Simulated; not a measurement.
# MoPd: which structure is lowest, part 2 of 4

Which of 2 starting structures gives the lowest energy for MoPd? Each is relaxed alike.

DFT r2SCAN, scalar-relativistic, plane waves, PAW. Earlier steps stand in the parts before.

### 3 Coarse relaxation (candidate A)

Contents of input.yaml:

```yaml
crystal:
  lattice:
    - [2.889234733, 0.0, 0.0]
    - [0.0, 2.889234733, 0.0]
    - [0.0, 0.0, 3.7869612394]
  atoms:
    - { symbol: Mo, position: [0.5, 0.5, 0.5] }
    - { symbol: Pd, position: [0.0, 0.0, 0.0] }
basis:
  ecutwfc: 500
kpoints:
  mp_grid: { grid: [6, 6, 4] }
hamiltonian:
  xc: r2scan
scf:
  occupations: { method: gaussian, width: 0.1 }
  lower_state_search: "off"
output:
  forces: true
  stress: true
  eigenvalues: true
relax:
  adjacent_minimum: "off"
  f_tol: 0.04
  max_steps: 70
  cell: { stress_tol: 0.4 }
```

Command:

```sh
dft run input.yaml --threads 1 --pin off --max-ram 2560MiB --backend cpu --events-out ev --progress --plain --runs-dir out
```

Output:

```text
Warning: RAYON_NUM_THREADS=1 ignored (pool sized by the plan → 1); use --threads N
Engine: dft, aarch64-unknown-linux-gnu
Pseudopotentials: kind: paw
Pseudopotential: Mo, paw, valence charge 14, recommended cutoff 500 eV (meta_gga), Mo.paw
Pseudopotential: Pd, paw, valence charge 18, recommended cutoff 500 eV (meta_gga), Pd.paw
Functional definition: r2SCAN
  parameter k0 = 0.174
  parameter k1 = 0.065
  parameter a1 = 4.9479
  exchange = r2scan_x(k0 = k0, k1 = k1, a1 = a1)
  correlation = r2scan_c
Crystal: 2 atoms, lattice volume = 31.612 Å³
Basis set: ecut = 500 eV, 821 PW (Γ), exchange–correlation on 96×96×120 points (64 copies of the dense FFT grid, shifted against one another)
Bands: 20, of which v1, the nominal top of the filled ones, is band 16 counted from 1 (15 counted from 0)
Symmetry: 16 space group operations
Space group: P4/mmm (ITA 123), of the structure as read, at distance tolerance 3.2e-5 Å
k-points: 30 of 144
Non-local potential: Mo, projectors of the file, l = 0: 3, l = 1: 2, l = 2: 2, l = 3: 1
Non-local potential: Pd, projectors of the file, l = 0: 2, l = 1: 2, l = 2: 2, l = 3: 1
PAW form: soft (Blöchl's): semilocal exchange-correlation on the pseudo side does not see the compensation charge
PAW frozen core: Mo, regenerated for the run's functional (the file was generated under x = pbe(κ = 0.804, μ = 0.2195149727645171), c = pbe(β = 0.06672455060314922))
PAW frozen core: Pd, regenerated for the run's functional (the file was generated under x = pbe(κ = 0.804, μ = 0.2195149727645171), c = pbe(β = 0.06672455060314922))
PAW one-centre angular grid: Mo, 590 points (default); XC on 160 Gauss nodes
PAW one-centre angular grid: Pd, 590 points (default); XC on 160 Gauss nodes
Initial density: superposition of atomic densities (neutral atoms: chi_scale 0, normalization atom), corrected by the library's trained network
Initial wavefunctions: pseudopotential atomic-orbital guess
Functional: x = r2scan, c = r2scan; τ floored in thin density (d = 2e-4 eV/Å³)
SCF iter   1: F=-11952.878292 eV  HF=-11953.006815 eV  |F-HF|=1.29e-1  |Δ(HF+E_count)|=         —  Δρ=2.00e-2  dr2=1.79e-1  dr2_τ=3.94e-2  ethr=1.77e-3  ⟨swp⟩=5.1  Hψ=2694  notcnv=0
preconditioner: auto → none  [insulator: Δε(μ)=0.144 eV  Ē_g=5.959 eV  σ=0.100 eV  W_gap=0.51  n_scr=6 (ndim 8)  ℏωp=26.4 eV  f_vac=0.000  D(μ)=1.68/eV (n_scr^D=18)  ε∞_Penn≈20.7]
SCF iter   2: F=-11951.974321 eV  HF=-11953.144538 eV  |F-HF|=1.17e0  |Δ(HF+E_count)|=   1.38e-1  Δρ=4.88e-2  dr2=1.25e0  dr2_τ=8.80e-2  ethr=5.59e-4  ⟨swp⟩=2.2  Hψ=1312  notcnv=0  defer=2  recentre
SCF iter   3: F=-11952.993765 eV  HF=-11953.009840 eV  |F-HF|=1.61e-2  |Δ(HF+E_count)|=   1.35e-1  Δρ=8.11e-3  dr2=2.17e-2  dr2_τ=9.04e-4  ethr=5.59e-4  ⟨swp⟩=2.2  Hψ=1094  notcnv=0  defer=2
SCF iter   4: F=-11953.005930 eV  HF=-11953.007872 eV  |F-HF|=1.94e-3  |Δ(HF+E_count)|=   1.97e-3  Δρ=2.27e-3  dr2=2.37e-3  dr2_τ=2.80e-4  ethr=6.77e-5  ⟨swp⟩=1.1  Hψ=962  notcnv=0  defer=2
SCF iter   5: F=-11953.006987 eV  HF=-11953.007457 eV  |F-HF|=4.71e-4  |Δ(HF+E_count)|=   4.15e-4  Δρ=1.23e-3  dr2=6.15e-4  dr2_τ=2.56e-5  ethr=7.42e-6  ⟨swp⟩=1.3  Hψ=754  notcnv=0  defer=2
SCF iter   6: F=-11953.007358 eV  HF=-11953.007357 eV  |F-HF|=9.55e-7  |Δ(HF+E_count)|=   1.00e-4  Δρ=1.08e-4  dr2=1.20e-6  dr2_τ=5.41e-7  ethr=1.92e-6  ⟨swp⟩=2.1  Hψ=953  notcnv=0  defer=2
SCF iter   7: F=-11953.007349 eV  HF=-11953.007350 eV  |F-HF|=5.64e-7  |Δ(HF+E_count)|=   7.45e-6  Δρ=4.07e-5  dr2=8.24e-7  dr2_τ=5.57e-8  ethr=3.75e-9  ⟨swp⟩=2.0  Hψ=1061  notcnv=0  defer=2
SCF iter   8: F=-11953.007350 eV  HF=-11953.007350 eV  |F-HF|=1.56e-10  |Δ(HF+E_count)|=   2.10e-8  Δρ=5.88e-6  dr2=6.29e-9  dr2_τ=6.77e-10  ethr=3.13e-10  ⟨swp⟩=3.5  Hψ=2384  notcnv=0
SCF 1 converged in 8 iterations: F = -11953.007350 eV  dr2 = 6.29e-9
relax step   1: F+E_penalty+E_count = -11953.00734963 eV  Δ(F+E_penalty+E_count) = +0.000e0 eV  max|allowed force component| = 2.143e-28 eV/Å  Δτ_max = 0.0000 Å  P = -10.443 GPa  Ω = 31.612 Å³  (8 SCF iters, dr2 threshold 1.00e-7 eV, accepted)
Crystal: 2 atoms, lattice volume = 29.241 Å³
Basis set: ecut = 500 eV, 727 PW (Γ), exchange–correlation on 96×96×120 points (64 copies of the dense FFT grid, shifted against one another)
Initial density: handed on by an earlier stage of this run
Initial wavefunctions: those handed on with the density
iter 1 solved again at ethr=8.34e-4 eV; its pass at ethr=3.10e-3 eV (dr2=2.67e-1 eV) is discarded
SCF iter   1: F=-11953.007115 eV  HF=-11952.872310 eV  |F-HF|=1.35e-1  |Δ(HF+E_count)|=         —  Δρ=2.36e-2  dr2=2.67e-1  dr2_τ=3.73e-1  ethr=8.34e-4  ⟨swp⟩=1.0  Hψ=3756  notcnv=0
preconditioner: auto → none  [insulator: Δε(μ)=0.101 eV  Ē_g=6.387 eV  σ=0.100 eV  W_gap=0.52  n_scr=6 (ndim 8)  ℏωp=27.5 eV  f_vac=0.000  D(μ)=1.22/eV (n_scr^D=6)  ε∞_Penn≈19.5]
SCF iter   2: F=-11952.263194 eV  HF=-11953.419003 eV  |F-HF|=1.16e0  |Δ(HF+E_count)|=   5.47e-1  Δρ=5.14e-2  dr2=1.24e0  dr2_τ=9.23e-2  ethr=8.34e-4  ⟨swp⟩=2.9  Hψ=1285  notcnv=0  recentre
SCF iter   3: F=-11953.225163 eV  HF=-11953.222892 eV  |F-HF|=2.27e-3  |Δ(HF+E_count)|=   1.96e-1  Δρ=6.04e-3  dr2=4.00e-3  dr2_τ=4.73e-4  ethr=8.34e-4  ⟨swp⟩=2.0  Hψ=1229  notcnv=0  defer=2
SCF iter   4: F=-11953.225072 eV  HF=-11953.225606 eV  |F-HF|=5.34e-4  |Δ(HF+E_count)|=   2.71e-3  Δρ=2.37e-3  dr2=1.31e-3  dr2_τ=1.28e-4  ethr=1.25e-5  ⟨swp⟩=3.0  Hψ=1327  notcnv=0  defer=2
SCF iter   5: F=-11953.225610 eV  HF=-11953.225794 eV  |F-HF|=1.84e-4  |Δ(HF+E_count)|=   1.87e-4  Δρ=7.69e-4  dr2=2.34e-4  dr2_τ=1.70e-5  ethr=4.08e-6  ⟨swp⟩=2.6  Hψ=1078  notcnv=0  defer=2
SCF iter   6: F=-11953.225756 eV  HF=-11953.225771 eV  |F-HF|=1.44e-5  |Δ(HF+E_count)|=   2.26e-5  Δρ=2.99e-4  dr2=2.36e-5  dr2_τ=1.10e-6  ethr=7.30e-7  ⟨swp⟩=1.1  Hψ=723  notcnv=0  defer=2
SCF iter   7: F=-11953.225769 eV  HF=-11953.225774 eV  |F-HF|=4.94e-6  |Δ(HF+E_count)|=   3.19e-6  Δρ=1.59e-4  dr2=7.95e-6  dr2_τ=4.10e-7  ethr=7.36e-8  ⟨swp⟩=2.1  Hψ=848  notcnv=0  defer=2
SCF iter   8: F=-11953.225773 eV  HF=-11953.225774 eV  |F-HF|=7.10e-7  |Δ(HF+E_count)|=   4.29e-8  Δρ=5.76e-5  dr2=1.08e-6  dr2_τ=5.81e-8  ethr=2.48e-8  ⟨swp⟩=1.1  Hψ=601  notcnv=0  defer=2
SCF iter   9: F=-11953.225774 eV  HF=-11953.225774 eV  |F-HF|=1.57e-9  |Δ(HF+E_count)|=   1.51e-9  Δρ=4.69e-6  dr2=5.47e-9  dr2_τ=4.24e-10  ethr=6.25e-10  ⟨swp⟩=5.0  Hψ=2314  notcnv=0
SCF 2 converged in 9 iterations: F = -11953.225774 eV  dr2 = 5.47e-9
relax step   2: F+E_penalty+E_count = -11953.22577403 eV  Δ(F+E_penalty+E_count) = -2.184e-1 eV  max|allowed force component| = 3.254e-30 eV/Å  Δτ_max = 0.0000 Å  P = +6.215 GPa  Ω = 29.241 Å³  energy of the carried Pulay correction = +2.613e-3 eV  (9 SCF iters, dr2 threshold 2.00e-7 eV, accepted)
Crystal: 2 atoms, lattice volume = 29.269 Å³
Basis set: ecut = 500 eV, 739 PW (Γ), exchange–correlation on 96×96×120 points (64 copies of the dense FFT grid, shifted against one another)
iter 1 solved again at ethr=2.69e-5 eV; its pass at ethr=3.10e-3 eV (dr2=8.62e-3 eV) is discarded
SCF iter   1: F=-11953.295913 eV  HF=-11953.162574 eV  |F-HF|=1.33e-1  |Δ(HF+E_count)|=         —  Δρ=5.76e-3  dr2=8.71e-3  dr2_τ=1.43e-1  ethr=2.69e-5  ⟨swp⟩=1.0  Hψ=3898  notcnv=0
preconditioner: auto → none  [metal: Δε(μ)=0.109 eV  Ē_g=6.466 eV  σ=0.100 eV  W_gap=0.49  n_scr=6 (ndim 8)  ℏωp=27.5 eV  f_vac=0.000  D(μ)=1.32/eV (n_scr^D=14)]
SCF iter   2: F=-11953.249415 eV  HF=-11953.321306 eV  |F-HF|=7.19e-2  |Δ(HF+E_count)|=   1.59e-1  Δρ=1.34e-2  dr2=8.18e-2  dr2_τ=5.02e-3  ethr=2.69e-5  ⟨swp⟩=2.2  Hψ=1328  notcnv=0  recentre
SCF iter   3: F=-11953.312701 eV  HF=-11953.311588 eV  |F-HF|=1.11e-3  |Δ(HF+E_count)|=   9.72e-3  Δρ=4.74e-3  dr2=2.31e-3  dr2_τ=2.08e-4  ethr=2.69e-5  ⟨swp⟩=2.1  Hψ=1107  notcnv=0
SCF iter   4: F=-11953.312905 eV  HF=-11953.312492 eV  |F-HF|=4.13e-4  |Δ(HF+E_count)|=   9.04e-4  Δρ=2.67e-3  dr2=7.28e-4  dr2_τ=8.29e-5  ethr=7.23e-6  ⟨swp⟩=1.0  Hψ=840  notcnv=0
SCF iter   5: F=-11953.312971 eV  HF=-11953.313021 eV  |F-HF|=4.98e-5  |Δ(HF+E_count)|=   5.29e-4  Δρ=6.00e-4  dr2=9.06e-5  dr2_τ=9.13e-6  ethr=2.27e-6  ⟨swp⟩=2.2  Hψ=996  notcnv=0
SCF iter   6: F=-11953.313003 eV  HF=-11953.313010 eV  |F-HF|=6.98e-6  |Δ(HF+E_count)|=   1.06e-5  Δρ=3.04e-4  dr2=2.51e-5  dr2_τ=1.35e-6  ethr=2.83e-7  ⟨swp⟩=2.2  Hψ=888  notcnv=0
SCF iter   7: F=-11953.313009 eV  HF=-11953.313013 eV  |F-HF|=3.43e-6  |Δ(HF+E_count)|=   2.52e-6  Δρ=2.25e-4  dr2=1.26e-5  dr2_τ=5.53e-7  ethr=7.85e-8  ⟨swp⟩=1.0  Hψ=598  notcnv=0
SCF iter   8: F=-11953.313011 eV  HF=-11953.313014 eV  |F-HF|=2.16e-6  |Δ(HF+E_count)|=   9.68e-7  Δρ=1.68e-4  dr2=7.05e-6  dr2_τ=2.83e-7  ethr=3.93e-8  ⟨swp⟩=1.0  Hψ=598  notcnv=0
SCF iter   9: F=-11953.313012 eV  HF=-11953.313014 eV  |F-HF|=1.44e-6  |Δ(HF+E_count)|=   2.83e-7  Δρ=1.36e-4  dr2=4.59e-6  dr2_τ=1.86e-7  ethr=2.20e-8  ⟨swp⟩=1.0  Hψ=598  notcnv=0
SCF iter  10: F=-11953.313014 eV  HF=-11953.313014 eV  |F-HF|=2.46e-8  |Δ(HF+E_count)|=   4.42e-7  Δρ=1.52e-5  dr2=6.42e-8  dr2_τ=2.49e-9  ethr=6.25e-10  ⟨swp⟩=3.2  Hψ=2378  notcnv=0
SCF 3 converged in 10 iterations: F = -11953.313014 eV  dr2 = 6.42e-8
relax step   3: F+E_penalty+E_count = -11953.31301425 eV  Δ(F+E_penalty+E_count) = -8.724e-2 eV  max|allowed force component| = 2.465e-30 eV/Å  Δτ_max = 0.0000 Å  P = +5.398 GPa  Ω = 29.269 Å³  energy of the carried Pulay correction = +2.573e-3 eV  (10 SCF iters, dr2 threshold 2.00e-7 eV, accepted)
Crystal: 2 atoms, lattice volume = 29.936 Å³
Basis set: ecut = 500 eV, 755 PW (Γ), exchange–correlation on 96×96×120 points (64 copies of the dense FFT grid, shifted against one another)
iter 1 solved again at ethr=9.46e-5 eV; its pass at ethr=3.10e-3 eV (dr2=3.03e-2 eV) is discarded
SCF iter   1: F=-11953.297063 eV  HF=-11953.295212 eV  |F-HF|=1.85e-3  |Δ(HF+E_count)|=         —  Δρ=7.61e-3  dr2=3.15e-2  dr2_τ=2.35e-2  ethr=9.46e-5  ⟨swp⟩=1.0  Hψ=3288  notcnv=0
preconditioner: auto → none  [metal: Δε(μ)=0.103 eV  Ē_g=6.300 eV  σ=0.100 eV  W_gap=0.48  n_scr=6 (ndim 8)  ℏωp=27.1 eV  f_vac=0.000  D(μ)=1.45/eV (n_scr^D=14)]
SCF iter   2: F=-11953.087147 eV  HF=-11953.357349 eV  |F-HF|=2.70e-1  |Δ(HF+E_count)|=   6.21e-2  Δρ=2.39e-2  dr2=2.92e-1  dr2_τ=1.77e-2  ethr=9.46e-5  ⟨swp⟩=2.1  Hψ=1244  notcnv=0  recentre
SCF iter   3: F=-11953.324072 eV  HF=-11953.324152 eV  |F-HF|=8.05e-5  |Δ(HF+E_count)|=   3.32e-2  Δρ=1.49e-3  dr2=3.49e-4  dr2_τ=5.26e-5  ethr=9.46e-5  ⟨swp⟩=2.0  Hψ=1208  notcnv=0
SCF iter   4: F=-11953.324178 eV  HF=-11953.324142 eV  |F-HF|=3.62e-5  |Δ(HF+E_count)|=   9.95e-6  Δρ=8.45e-4  dr2=8.28e-5  dr2_τ=1.50e-5  ethr=1.09e-6  ⟨swp⟩=2.6  Hψ=1166  notcnv=0
SCF iter   5: F=-11953.324176 eV  HF=-11953.324205 eV  |F-HF|=2.85e-5  |Δ(HF+E_count)|=   6.28e-5  Δρ=3.65e-4  dr2=3.95e-5  dr2_τ=1.74e-6  ethr=2.59e-7  ⟨swp⟩=2.0  Hψ=1050  notcnv=0
SCF iter   6: F=-11953.324189 eV  HF=-11953.324196 eV  |F-HF|=6.63e-6  |Δ(HF+E_count)|=   9.08e-6  Δρ=1.72e-4  dr2=8.83e-6  dr2_τ=4.75e-7  ethr=1.24e-7  ⟨swp⟩=2.5  Hψ=932  notcnv=0
SCF iter   7: F=-11953.324193 eV  HF=-11953.324194 eV  |F-HF|=1.20e-6  |Δ(HF+E_count)|=   1.65e-6  Δρ=7.56e-5  dr2=1.68e-6  dr2_τ=6.59e-8  ethr=2.76e-8  ⟨swp⟩=2.3  Hψ=868  notcnv=0
SCF iter   8: F=-11953.324194 eV  HF=-11953.324194 eV  |F-HF|=9.40e-8  |Δ(HF+E_count)|=   3.24e-7  Δρ=2.27e-5  dr2=1.40e-7  dr2_τ=5.47e-9  ethr=6.25e-10  ⟨swp⟩=3.0  Hψ=2318  notcnv=0
SCF 4 converged in 8 iterations: F = -11953.324194 eV  dr2 = 1.40e-7
relax step   4: F+E_penalty+E_count = -11953.32419373 eV  Δ(F+E_penalty+E_count) = -1.118e-2 eV  max|allowed force component| = 8.875e-31 eV/Å  Δτ_max = 0.0000 Å  P = -0.469 GPa  Ω = 29.936 Å³  energy of the carried Pulay correction = +1.815e-3 eV  (8 SCF iters, dr2 threshold 2.00e-7 eV, accepted)
Crystal: 2 atoms, lattice volume = 29.882 Å³
iter 1 solved again at ethr=7.76e-7 eV; its pass at ethr=3.10e-3 eV (dr2=2.48e-4 eV) is discarded
SCF iter   1: F=-11953.324370 eV  HF=-11953.323819 eV  |F-HF|=5.50e-4  |Δ(HF+E_count)|=         —  Δρ=8.02e-4  dr2=2.30e-4  dr2_τ=6.28e-4  ethr=7.76e-7  ⟨swp⟩=2.0  Hψ=3271  notcnv=0
preconditioner: auto → none  [metal: Δε(μ)=0.009 eV  Ē_g=6.295 eV  σ=0.100 eV  W_gap=0.05  n_scr=6 (ndim 8)  ℏωp=27.2 eV  f_vac=0.000  D(μ)=1.98/eV (n_scr^D=20)]
SCF iter   2: F=-11953.323364 eV  HF=-11953.324767 eV  |F-HF|=1.40e-3  |Δ(HF+E_count)|=   9.47e-4  Δρ=1.71e-3  dr2=1.51e-3  dr2_τ=9.67e-5  ethr=7.18e-7  ⟨swp⟩=2.0  Hψ=1146  notcnv=0  recentre
SCF iter   3: F=-11953.324570 eV  HF=-11953.324581 eV  |F-HF|=1.11e-5  |Δ(HF+E_count)|=   1.86e-4  Δρ=4.07e-4  dr2=3.03e-5  dr2_τ=1.46e-6  ethr=7.18e-7  ⟨swp⟩=2.0  Hψ=960  notcnv=0
SCF iter   4: F=-11953.324584 eV  HF=-11953.324584 eV  |F-HF|=3.16e-7  |Δ(HF+E_count)|=   3.57e-6  Δρ=1.35e-4  dr2=2.27e-6  dr2_τ=6.21e-7  ethr=9.47e-8  ⟨swp⟩=2.3  Hψ=851  notcnv=0
SCF iter   5: F=-11953.324585 eV  HF=-11953.324585 eV  |F-HF|=2.01e-7  |Δ(HF+E_count)|=   4.15e-7  Δρ=5.08e-5  dr2=6.86e-7  dr2_τ=6.81e-8  ethr=7.11e-9  ⟨swp⟩=2.0  Hψ=926  notcnv=0
SCF iter   6: F=-11953.324585 eV  HF=-11953.324585 eV  |F-HF|=6.41e-8  |Δ(HF+E_count)|=   2.79e-8  Δρ=2.75e-5  dr2=2.09e-7  dr2_τ=7.10e-9  ethr=2.14e-9  ⟨swp⟩=1.0  Hψ=600  notcnv=0
SCF iter   7: F=-11953.324585 eV  HF=-11953.324585 eV  |F-HF|=3.27e-9  |Δ(HF+E_count)|=   1.40e-8  Δρ=1.22e-5  dr2=3.42e-8  dr2_τ=1.70e-9  ethr=6.25e-10  ⟨swp⟩=4.0  Hψ=1870  notcnv=0
SCF 5 converged in 7 iterations: F = -11953.324585 eV  dr2 = 3.42e-8
relax step   5: F+E_penalty+E_count = -11953.32458477 eV  Δ(F+E_penalty+E_count) = -3.910e-4 eV  max|allowed force component| = 1.528e-30 eV/Å  Δτ_max = 0.0000 Å  P = -0.020 GPa  Ω = 29.882 Å³  energy of the carried Pulay correction = +1.875e-3 eV  (7 SCF iters, dr2 threshold 2.00e-7 eV, accepted)
Basis set: ecut = 500 eV, 755 PW (Γ), exchange–correlation on 80×80×128 points (64 copies of the dense FFT grid, shifted against one another)
Initial wavefunctions: pseudopotential atomic-orbital guess (no wavefunctions were taken with the density)
iter 1 solved again at ethr=3.72e-8 eV; its pass at ethr=3.10e-3 eV (dr2=1.19e-5 eV) is discarded
SCF iter   1: F=-11953.323984 eV  HF=-11953.323904 eV  |F-HF|=7.94e-5  |Δ(HF+E_count)|=         —  Δρ=5.35e-4  dr2=9.33e-6  dr2_τ=7.49e-5  ethr=3.72e-8  ⟨swp⟩=3.5  Hψ=4373  notcnv=0
preconditioner: auto → none  [metal: Δε(μ)=0.007 eV  Ē_g=6.298 eV  σ=0.100 eV  W_gap=0.04  n_scr=6 (ndim 8)  ℏωp=27.2 eV  f_vac=0.000  D(μ)=1.98/eV (n_scr^D=20)]
SCF iter   2: F=-11953.323988 eV  HF=-11953.323966 eV  |F-HF|=2.20e-5  |Δ(HF+E_count)|=   6.15e-5  Δρ=2.45e-4  dr2=1.72e-6  dr2_τ=4.16e-6  ethr=2.92e-8  ⟨swp⟩=2.3  Hψ=1094  notcnv=0
SCF iter   3: F=-11953.323984 eV  HF=-11953.323988 eV  |F-HF|=3.77e-6  |Δ(HF+E_count)|=   2.20e-5  Δρ=9.77e-5  dr2=4.62e-6  dr2_τ=3.59e-7  ethr=5.38e-9  ⟨swp⟩=2.0  Hψ=1022  notcnv=0  recentre
SCF iter   4: F=-11953.323988 eV  HF=-11953.323987 eV  |F-HF|=3.89e-7  |Δ(HF+E_count)|=   6.19e-7  Δρ=4.32e-5  dr2=2.64e-7  dr2_τ=1.13e-7  ethr=5.38e-9  ⟨swp⟩=2.0  Hψ=819  notcnv=0
SCF iter   5: F=-11953.323988 eV  HF=-11953.323988 eV  |F-HF|=6.90e-9  |Δ(HF+E_count)|=   5.76e-7  Δρ=4.83e-6  dr2=2.62e-9  dr2_τ=1.58e-9  ethr=8.25e-10  ⟨swp⟩=2.0  Hψ=843  notcnv=0
SCF iter   6: F=-11953.323988 eV  HF=-11953.323988 eV  |F-HF|=9.77e-10  |Δ(HF+E_count)|=   7.27e-9  Δρ=1.92e-6  dr2=5.68e-10  dr2_τ=1.16e-10  ethr=4.00e-12  ⟨swp⟩=4.4  Hψ=2041  notcnv=0
SCF 6 converged in 6 iterations: F = -11953.323988 eV  dr2 = 5.68e-10
relax step   6: F+E_penalty+E_count = -11953.32398785 eV  Δ(F+E_penalty+E_count) = +5.969e-4 eV  max|allowed force component| = 3.057e-30 eV/Å  Δτ_max = 0.0000 Å  P = -0.059 GPa  Ω = 29.882 Å³  stress off target by 1.23e-1 GPa  SCF on the basis re-selected at this cell (its energy is not comparable with the rows above)  (6 SCF iters)
basis re-selected at this cell: Δ(F+E_penalty+E_count) = +5.969e-4 eV, ΔP = -0.038 GPa vs the last step (what re-selecting the basis moved, of the pressure what is left beyond the Pulay correction that the steps carried, after the strain that the cell walked since its last selection, with what the two solves' SCF thresholds leave and, on support functions, any second-order correction that the steps lacked; it is no measure of the basis error at this ecutwfc). The dense FFT grid was sized anew with the basis: this SCF ran on 20×20×32 points, the steps before it on 24×24×30, so part of this shift can come from that change (see relax.cell in the input reference). This SCF's stress stands 1.23e-1 GPa from its target on what of the cell is left free (relax.cell.stress_tol is 4.00e-1 GPa) and its largest allowed force component is 3.06e-30 eV/Å (relax.f_tol is 4.00e-2 eV/Å): within both
SCF converged after 6 iterations
Free energy (F): -11953.323988 eV
Harris-Foulkes:  -11953.323988 eV  (|F-HF|=9.77e-10)
Internal energy: -11953.314087 eV  (E = F + TS)
E sigma→0 (E₀):  -11953.319037 eV
Entropy (-TS):   -0.009901 eV (-4.950 meV/atom)
Fermi energy:    21.274069 eV
--- Per-component energies (eV) ---
  E_band       = -211.922175
  E_kinetic    = 954.783306
  E_local      = -2591.842871  (includes V_loc(G=0)·N_el)
  E_nonlocal   = 358.439548
  E_hartree    = 1006.562746
  E_xc         = -339.384667
  E_vxc        = -490.205679  (∫ρ·V_xc dr)
  E_paw        = -6988.213976  (= ΣΔE_a)
  E_vpaw       = -490.685696  (= ΣTr[D̂ρ^β])
  E_aug_tail   = 0.000119  (compensation charges beyond the density's cutoff)
  E_vtau       = 34.463891  (kinetic-family band-sum trace: ∫τ·v_τ [+ j·A + Jᵃ·Aᵃ] dr)
  E_ewald      = -4352.985003
  E_core_change = -0.673290  (= ΣΔE_core)
  E_smearing   = -0.009901  (= −TS)
  E_closure    = 0.000000  (closes the sum)
  Σ components = -11953.323988   (vs F -11953.323988, Δ=0.00e0)
--- Forces (eV/Å), atoms counted from 1 ---
  atom   1  Mo    -0.00000000    -0.00000000     0.00000000
  atom   2  Pd    -0.00000000    -0.00000000     0.00000000
  max |Σ_I F_I| component: 6.51e-30 eV/Å
--- Stress (GPa, compression-positive) ---
       -0.122633      -0.000000       0.000000
       -0.000000      -0.122633       0.000000
        0.000000       0.000000       0.069626
  P = ⅓ Tr σ = -0.0585 GPa (-0.585 kbar)
--- Band table (eV; the first three rows and the last of 30) ---
  k-point 0: bands = ["-66.3237", "-42.0585", "-31.2804", "-31.0113", "-31.0113", "-15.3892", "-14.7626", "-14.7626", "13.1661", "14.8236", "15.2336", "18.0749", "18.1049", "18.1049", "19.6225", "20.0660", "23.3448", "23.8134", "23.8134", "24.6213"]
  k-point 1: bands = ["-66.3237", "-42.0594", "-31.2768", "-31.0111", "-31.0111", "-15.4072", "-14.7638", "-14.7638", "13.9133", "15.1602", "15.4679", "17.7025", "18.3472", "18.3472", "19.2695", "19.6467", "21.5855", "23.1482", "23.1482", "24.5682"]
  k-point 2: bands = ["-66.3236", "-42.0604", "-31.2732", "-31.0110", "-31.0110", "-15.4252", "-14.7649", "-14.7649", "15.1397", "15.6058", "15.8053", "17.2323", "17.8607", "18.6444", "18.6444", "19.6712", "20.2013", "22.4834", "22.4834", "24.5149"]
  k-point 29: bands = ["-66.2713", "-41.7739", "-31.2706", "-31.2706", "-31.2183", "-15.7553", "-15.7553", "-15.1520", "15.5969", "16.3690", "16.7243", "16.7243", "18.4721", "18.4721", "18.4840", "20.8215", "22.3576", "26.3517", "30.6639", "31.1918"]
--- Relaxed structure (5 steps of the walk, 5 accepted, 1 SCFs on fresh bases) ---
  F+E_penalty+E_count = -11953.32398785 eV   max|allowed force component| = 3.057e-30 eV/Å   (the final SCF, on the basis selected at the relaxed cell)
  cell:  # Å, volume = 29.8816 Å³
    - [2.692816477633934, -7.91924273952127e-34, -3.519663934150095e-34]
    - [-7.91924273952127e-34, 2.692816477633934, 1.3171240528578779e-33]
    - [-2.306637217994354e-34, 1.726373312172909e-33, 4.120886422791526]
  atoms:
    - { symbol: Mo, position: [0.5, 0.5, 0.49999999999999994] }
    - { symbol: Pd, position: [1.3169547687419582e-33, -1.869083527896793e-35, -6.35710871671206e-36] }
```

Wall time 18 s (1 thread of Arm Neoverse V2, shared host); peak memory 0.38 GiB.

The steps of the relaxation:

```
step  energy from step 1 (eV/cell)  largest force component (eV/Å)  pressure (GPa)  volume (Å³)
   1                        0.0000                          0.0000          -10.44        31.61
   2                       -0.2184                          0.0000            6.21        29.24
   3                       -0.3057                          0.0000            5.40        29.27
   4                       -0.3168                          0.0000           -0.47        29.94
   5                       -0.3172                          0.0000           -0.02        29.88
   6                       -0.3166                          0.0000           -0.06        29.88
```

Step 1 is the start. Step 6 repeats the geometry before it on a plane-wave basis chosen anew for that cell, so its energy need not be comparable with the rows above.

|  | before | after | change |
| --- | --- | --- | --- |
| a (Å) | 2.889 | 2.693 | -6.8 % |
| b (Å) | 2.889 | 2.693 | -6.8 % |
| c (Å) | 3.787 | 4.121 | +8.8 % |
| volume (Å³/atom) | 15.81 | 14.94 | -5.5 % |
| shortest distance (Å) | 2.786 | 2.693 | -3.3 % |
| space group (0.01 Å) | P4/mmm | P4/mmm | same |

The run keeps the 16 symmetry operations of the start, so it could not have lowered the symmetry.

(Continued in part 3 of 4.)
